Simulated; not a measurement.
# BP: how the settings move a single-point run

Question: which choices in the input matter for BP? The cell is built on a prototype (rocksalt) and needn't be the phase found in nature.

Computed with an electronic-structure code (reference: DFT, PBEsol, plane waves, PAW, unless a step's input says otherwise).

6 further runs of the same task are left out: 6 that didn't finish.

## Step 1: The starting structure

Symmetry: Fm-3m, No. 225, cubic system. The conventional cell has a = 4.311 Å, b = 4.311 Å, c = 4.311 Å, α = 90.00°, β = 90.00°, γ = 90.00°. Around B (site symmetry m-3m) lie 6 P at 2.16 Å. Around P (site symmetry m-3m) lie 6 B at 2.16 Å.

As a file:

```xyz
2
Lattice="0.0000 2.1554 2.1554 2.1554 0.0000 2.1554 2.1554 2.1554 0.0000" Properties=species:S:1:pos:R:3 pbc="T T T"
B     0.0000    0.0000    0.0000
P     2.1554    2.1554    2.1554
```

## Step 2: The reference run

File input.yaml:

```yaml
crystal:
  lattice:
    - [0.0, 2.1554244777, 2.1554244777]
    - [2.1554244777, 0.0, 2.1554244777]
    - [2.1554244777, 2.1554244777, 0.0]
  atoms:
    - { symbol: B, position: [0.0, 0.0, 0.0] }
    - { symbol: P, position: [0.5, 0.5, 0.5] }
kpoints:
  mp_grid: { grid: [8, 8, 8] }
hamiltonian:
  xc: pbesol
scf:
  occupations: { method: fermi_dirac, width: 0.02 }
  n_extra_bands: 4
output:
  forces: true
  stress: true
  eigenvalues: true
  write_density: true
  write_potential: true
  elf: true
  volumetric_format: npy
```

Launch:

```bash
$ dft run input.yaml --threads 4 --pin off --max-ram 3686MiB --backend cpu --events-out ev --progress --plain --runs-dir out
```

Excerpt of the output:

```text
[...]
Basis set: ecut = 420 eV, 387 PW (Γ), exchange–correlation on 48×48×48 points (8 copies of the dense FFT grid, shifted against one another)
[...]
k-points: 29 of 512
[...]
SCF iter   1: F=—  HF=-891.588002 eV  |F-HF|=—  |Δ(HF+E_count)|=         —  Δρ=3.92e-3  dr2=2.99e-3  ethr=1.77e-3  ⟨swp⟩=5.9  Hψ=1933  notcnv=0
preconditioner: auto → none  [metal: Δε(μ)=0.039 eV  Ē_g=12.820 eV  σ=0.020 eV  W_gap=0.45  n_scr=0 (ndim 8)  ℏωp=23.5 eV  f_vac=0.000  D(μ)=2.63/eV (n_scr^D=50)]
SCF iter   2: F=—  HF=-891.587660 eV  |F-HF|=—  |Δ(HF+E_count)|=   3.41e-4  Δρ=1.92e-3  dr2=6.84e-4  ethr=3.74e-5  ⟨swp⟩=2.4  Hψ=611  notcnv=0  defer=4
[...]
SCF iter   5: F=—  HF=-891.587561 eV  |F-HF|=—  |Δ(HF+E_count)|=   1.17e-6  Δρ=5.25e-5  dr2=7.43e-7  ethr=6.95e-8  ⟨swp⟩=2.1  Hψ=327  notcnv=0  defer=4
SCF iter   6: F=-891.587561 eV  HF=-891.587561 eV  |F-HF|=4.67e-8  |Δ(HF+E_count)|=   2.21e-7  Δρ=1.49e-5  dr2=5.95e-8  ethr=1.25e-9  ⟨swp⟩=8.6  Hψ=1363  notcnv=0
[...]
SCF converged after 6 iterations
Free energy (F): -891.587561 eV
[...]
E sigma→0 (E₀):  -891.585963 eV
[...]
Fermi energy:    11.792066 eV
[...]
  P = ⅓ Tr σ = -3.7022 GPa (-37.022 kbar)
[...]
```

Wall time 0.37 s (4 threads of an Arm CPU, shared host); peak memory 0.26 GiB.

## Step 3: Variant: dispersion d4

Edit input.yaml of step 2 so:

```diff
@@ -12,2 +12,3 @@
   xc: pbesol
+  dispersion: d4
 scf:
@@ -19,5 +20 @@
   eigenvalues: true
-  write_density: true
-  write_potential: true
-  elf: true
-  volumetric_format: npy
```

Launch:

```bash
$ dft run input.yaml --threads 4 --pin off --max-ram 3686MiB --backend cpu --events-out ev --progress --plain --runs-dir out
```

The log of the run, cut to the lines that bear on the results:

```text
Warning: RAYON_NUM_THREADS=4 ignored (pool sized by the plan → 4); use --threads N
scf.n_extra_bands = 4 over 4 filled bands (N_el = 8.0): the run solves 8 bands
[...]
Pseudopotentials: kind: paw
Pseudopotential: B, paw, valence charge 3, recommended cutoff 420 eV (normal), B.paw
Pseudopotential: P, paw, valence charge 5, recommended cutoff 420 eV (normal), P.paw
Functional definition: PBEsol
[...]
Crystal: 2 atoms, lattice volume = 20.028 Å³
Basis set: ecut = 420 eV, 387 PW (Γ), exchange–correlation on 48×48×48 points (8 copies of the dense FFT grid, shifted against one another)
Bands: 8, of which v1, the nominal top of the filled ones, is band 4 counted from 1 (3 counted from 0)
Symmetry: 48 space group operations
Space group: Fm-3m (ITA 225), of the structure as read, at distance tolerance 2.7e-5 Å
k-points: 29 of 512
[...]
SCF iter   1: F=—  HF=-892.054345 eV  |F-HF|=—  |Δ(HF+E_count)|=         —  Δρ=3.92e-3  dr2=2.99e-3  ethr=1.77e-3  ⟨swp⟩=5.9  Hψ=1933  notcnv=0
[...]
SCF iter   6: F=-892.053904 eV  HF=-892.053904 eV  |F-HF|=4.67e-8  |Δ(HF+E_count)|=   2.20e-7  Δρ=1.49e-5  dr2=5.95e-8  ethr=1.25e-9  ⟨swp⟩=4.8  Hψ=949  notcnv=0
[...]
SCF converged after 6 iterations
Free energy (F): -892.053904 eV
[...]
E sigma→0 (E₀):  -892.052307 eV
Entropy (-TS):   -0.003195 eV (-1.597 meV/atom)
Fermi energy:    11.792066 eV
[...]
--- Forces (eV/Å), atoms counted from 1 ---
  atom   1  B     -0.00000000     0.00000000     0.00000000
  atom   2  P      0.00000000     0.00000000     0.00000000
[...]
--- Stress (GPa, compression-positive) ---
       -7.325501       0.000000      -0.000000
       -0.000000      -7.325501      -0.000000
        0.000000      -0.000000      -7.325501
  P = ⅓ Tr σ = -7.3255 GPa (-73.255 kbar)
--- Band table (eV; the first three rows and the last of 29) ---
  k-point 0: bands = ["-5.0998", "11.9078", "11.9078", "11.9078", "18.5292", "19.6896", "19.6896", "19.6896"]
[...]
```

It took 0.42 s on 4 threads of an Arm CPU, shared host; peak memory 0.25 GiB.

The energy moves by -233.2 meV/atom, nearly all of it the dispersion term itself (-233.2 meV/atom); that offset belongs to the model and is no gain or loss of stability; the pressure goes from -3.7 to -7.3 GPa.

## Step 4: Changing settings: mixing.ndim 1

Edit input.yaml of step 2 so:

```diff
@@ -15,2 +15,4 @@
   n_extra_bands: 4
+  mixing: { ndim: 1 }
+  max_iter: 55
 output:
@@ -19,5 +21 @@
   eigenvalues: true
-  write_density: true
-  write_potential: true
-  elf: true
-  volumetric_format: npy
```

Launch:

```bash
$ dft run input.yaml --threads 4 --pin off --max-ram 3686MiB --backend cpu --events-out ev --progress --plain --runs-dir out
```

The log of the run, cut to the lines that bear on the results:

```text
Warning: RAYON_NUM_THREADS=4 ignored (pool sized by the plan → 4); use --threads N
scf.n_extra_bands = 4 over 4 filled bands (N_el = 8.0): the run solves 8 bands
[...]
[... 4 set-up lines as earlier in the session ...]
[...]
Crystal: 2 atoms, lattice volume = 20.028 Å³
Basis set: ecut = 420 eV, 387 PW (Γ), exchange–correlation on 48×48×48 points (8 copies of the dense FFT grid, shifted against one another)
Bands: 8, of which v1, the nominal top of the filled ones, is band 4 counted from 1 (3 counted from 0)
[... 2 set-up lines as earlier in the session ...]
k-points: 29 of 512
[...]
SCF iter   1: F=—  HF=-891.588002 eV  |F-HF|=—  |Δ(HF+E_count)|=         —  Δρ=3.92e-3  dr2=2.99e-3  ethr=1.77e-3  ⟨swp⟩=5.9  Hψ=1933  notcnv=0
[...]
SCF iter  12: F=-891.587561 eV  HF=-891.587561 eV  |F-HF|=1.46e-10  |Δ(HF+E_count)|=  4.07e-10  Δρ=1.52e-6  dr2=1.73e-10  ethr=8.34e-12  ⟨swp⟩=1.3  Hψ=611  notcnv=0
[...]
SCF converged after 12 iterations
Free energy (F): -891.587561 eV
[...]
E sigma→0 (E₀):  -891.585963 eV
Entropy (-TS):   -0.003195 eV (-1.597 meV/atom)
Fermi energy:    11.792068 eV
[...]
--- Forces (eV/Å), atoms counted from 1 ---
  atom   1  B     -0.00000000     0.00000000    -0.00000000
  atom   2  P      0.00000000    -0.00000000     0.00000000
[...]
--- Stress (GPa, compression-positive) ---
       -3.700506       0.000000       0.000000
       -0.000000      -3.700506       0.000000
       -0.000000       0.000000      -3.700506
  P = ⅓ Tr σ = -3.7005 GPa (-37.005 kbar)
--- Band table (eV; the first three rows and the last of 29) ---
  k-point 0: bands = ["-5.0999", "11.9078", "11.9078", "11.9078", "18.5293", "19.6895", "19.6895", "19.6895"]
[...]
```

Wall time 0.37 s (4 threads of an Arm CPU, shared host); peak memory 0.25 GiB.

Same state: the changed mixing leaves the energy within 0.5 meV/atom.

## Step 5: Variant: symmetry.detect false

Edit input.yaml of step 2 so:

```diff
@@ -8,2 +8,3 @@
     - { symbol: P, position: [0.5, 0.5, 0.5] }
+  symmetry: { detect: false }
 kpoints:
@@ -19,5 +20 @@
   eigenvalues: true
-  write_density: true
-  write_potential: true
-  elf: true
-  volumetric_format: npy
```

Launch:

```bash
$ dft run input.yaml --threads 4 --pin off --max-ram 3686MiB --backend cpu --events-out ev --progress --plain --runs-dir out
```

The log of the run, cut to the lines that bear on the results:

```text
Warning: RAYON_NUM_THREADS=4 ignored (pool sized by the plan → 4); use --threads N
scf.n_extra_bands = 4 over 4 filled bands (N_el = 8.0): the run solves 8 bands
[...]
[... 4 set-up lines as earlier in the session ...]
[...]
Crystal: 2 atoms, lattice volume = 20.028 Å³
Basis set: ecut = 420 eV, 387 PW (Γ), exchange–correlation on 48×48×48 points (8 copies of the dense FFT grid, shifted against one another)
Bands: 8, of which v1, the nominal top of the filled ones, is band 4 counted from 1 (3 counted from 0)
Symmetry: 1 space group operations
k-points: 260 of 512 (time reversal used)
[...]
SCF iter   1: F=—  HF=-891.587990 eV  |F-HF|=—  |Δ(HF+E_count)|=         —  Δρ=3.91e-3  dr2=2.97e-3  ethr=1.77e-3  ⟨swp⟩=6.1  Hψ=17725  notcnv=0
[...]
SCF iter   6: F=-891.587561 eV  HF=-891.587561 eV  |F-HF|=3.92e-8  |Δ(HF+E_count)|=   1.94e-7  Δρ=1.37e-5  dr2=5.00e-8  ethr=1.25e-9  ⟨swp⟩=4.8  Hψ=8819  notcnv=0
[...]
SCF converged after 6 iterations
Free energy (F): -891.587561 eV
[...]
E sigma→0 (E₀):  -891.585963 eV
Entropy (-TS):   -0.003195 eV (-1.597 meV/atom)
Fermi energy:    11.792066 eV
[...]
--- Forces (eV/Å), atoms counted from 1 ---
  atom   1  B      0.00000002     0.00000007    -0.00000007
  atom   2  P     -0.00000001    -0.00000004     0.00000004
[...]
--- Stress (GPa, compression-positive) ---
       -3.702100       0.000001       0.000001
        0.000001      -3.702104      -0.000000
        0.000001      -0.000000      -3.702096
  P = ⅓ Tr σ = -3.7021 GPa (-37.021 kbar)
--- Band table (eV; the first three rows and the last of 260) ---
  k-point 0: bands = ["-5.0998", "11.9078", "11.9078", "11.9078", "18.5292", "19.6896", "19.6896", "19.6896"]
[...]
```

Run time: 1.4 s. Hardware: 4 threads of an Arm CPU, shared host; peak memory 0.35 GiB.

Energy and cycle count are those of the reference, so the change (use of symmetry) left the result and the number of cycles as they were.

## Step 6: Comparison

```tsv
run	ending	energy change	pressure (GPa)	gap (eV)	force (eV/Å)	cycles	time
reference	converged	0	-3.7	0.00	0.00	6	0.37 s
1: dispersion d4	converged	-233.2 meV/atom (offset of the dispersion model)	-7.3	0.00	0.00	6	0.42 s
2: mixing.ndim 1	converged	0.0 meV/atom	-3.7	0.00	0.00	12	0.37 s
3: symmetry.detect false	converged	0.0 meV/atom	-3.7	0.00	0.00	6	1.4 s
```

Times don't compare one to one where runs were asked for different outputs or read a saved state (see the inputs); cycles may leave out searches for a lower state.

Residual by cycle in the longest SCF loop of each run; runs are numbered as in the table. The quantity is the density residual dr2, in eV.

```tsv
cycle	reference	run 1	run 2	run 3
1	0.00299	0.00299	0.00299	0.00297
2	6.8e-4	6.8e-4	6.8e-4	6.7e-4
3	8.6e-5	8.6e-5	6.7e-5	8.4e-5
4	5.6e-6	5.6e-6	1.3e-5	5.1e-6
5	7.4e-7	7.4e-7	2.6e-6	6.5e-7
6	5.9e-8	5.9e-8	6.4e-7	5.0e-8
7	-	-	1.6e-7	-
8	-	-	4.0e-8	-
9	-	-	1.0e-8	-
10	-	-	2.6e-9	-
11	-	-	6.7e-10	-
12	-	-	1.7e-10	-
```

Of the converged runs whose energies compare with the reference's, none moves it noticeably. The pressure spans -7.3 to -3.7 GPa over the reference and the converged variants.
